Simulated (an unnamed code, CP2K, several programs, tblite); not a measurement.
Energy against volume for TlF (rocksalt), at fixed shape and fractional coordinates, computed by several methods (PBE and r2SCAN, where shown, with plane waves in the unnamed code); the cell shown is that of r2SCAN. It is cubic, Fm-3m (No. 225); a = 5.566 Å in the conventional setting, 21.55 Å³ an atom. Tl has 6 F at 2.78 Å; F has 6 Tl at 2.78 Å. These are computed values for a spin-unpolarised cell that may be hypothetical; none is a measurement. Energies count from each curve's lowest point; fits are third-order Birch-Murnaghan.

Space group Fm-3m (No. 225). a = 5.566 Å, b = 5.566 Å, c = 5.566 Å, α = 90.00°, β = 90.00°, γ = 90.00°
```json
{"atom": "Tl", "site": "4a", "symmetry": "m-3m", "x": "0.0000", "y": "0.0000", "z": "0.0000"}
{"atom": "F", "site": "4b", "symmetry": "m-3m", "x": "0.5000", "y": "0.0000", "z": "0.0000"}
```

r2SCAN, on the shape of its own relaxed cell:
```
V (Å³/atom)  E (meV/atom)
     20.261         10.79
     20.907          2.55
     21.554          0.00
     22.201          2.18
     22.847          8.34
```
V₀ = 21.56 Å³ an atom and B₀ = 39 GPa.

light PBE (260 eV, its own mesh), on the shape of the cell shown:

| V (Å³/atom) | E (meV/atom) |
| --- | --- |
| 19.830 | 118.54 |
| 20.692 | 82.58 |
| 21.554 | 26.76 |
| 22.416 | 25.97 |
| 23.278 | 10.13 |
| 24.140 | 0.00 |

The lowest point is an end point, so the minimum isn't bracketed.

GFN2-xTB (tblite), on the shape of the cell shown, as a cluster of 64 atoms at the zone centre:

| V (Å³/atom) | E (meV/atom) |
| --- | --- |
| 18.967 | 24.58 |
| 20.261 | 0.00 |
| 21.554 | 0.96 |
| 22.847 | 21.55 |
| 24.140 | 88.11 |

The points scatter about a smooth fit, so no fit is quoted.

Q: PBE/SZV (CP2K), on the shape of the cell shown, gives
```csv
V (Å³/atom),E (meV/atom)
18.967,140.96
20.261,60.28
21.554,16.84
22.847,0.00
24.140,3.31
```
What equilibrium volume and bulk modulus follow?

A: V₀ = 23.24 Å³ an atom and B₀ = 40 GPa.

GFN1-xTB (tblite), on the shape of the cell shown, as a cluster of 64 atoms at the zone centre:
```csv
V (Å³/atom),E (meV/atom)
18.967,26.15
20.261,0.00
21.554,10.67
22.847,38.58
24.140,86.11
```
The points scatter about a smooth fit, so no fit is quoted.

Wall-clock times, where recorded: PBE single point in the unnamed code (6 runs, 2 atoms), 0.32 to 0.41 s each on 2 threads; r2SCAN single point in the unnamed code (5 runs, 2 atoms), 1.2 to 1.3 s each on 2 threads. They ran on Arm Neoverse V1. Each time covers all that its run computed. The hosts were shared, so the times are rough. The unnamed code was a development build.
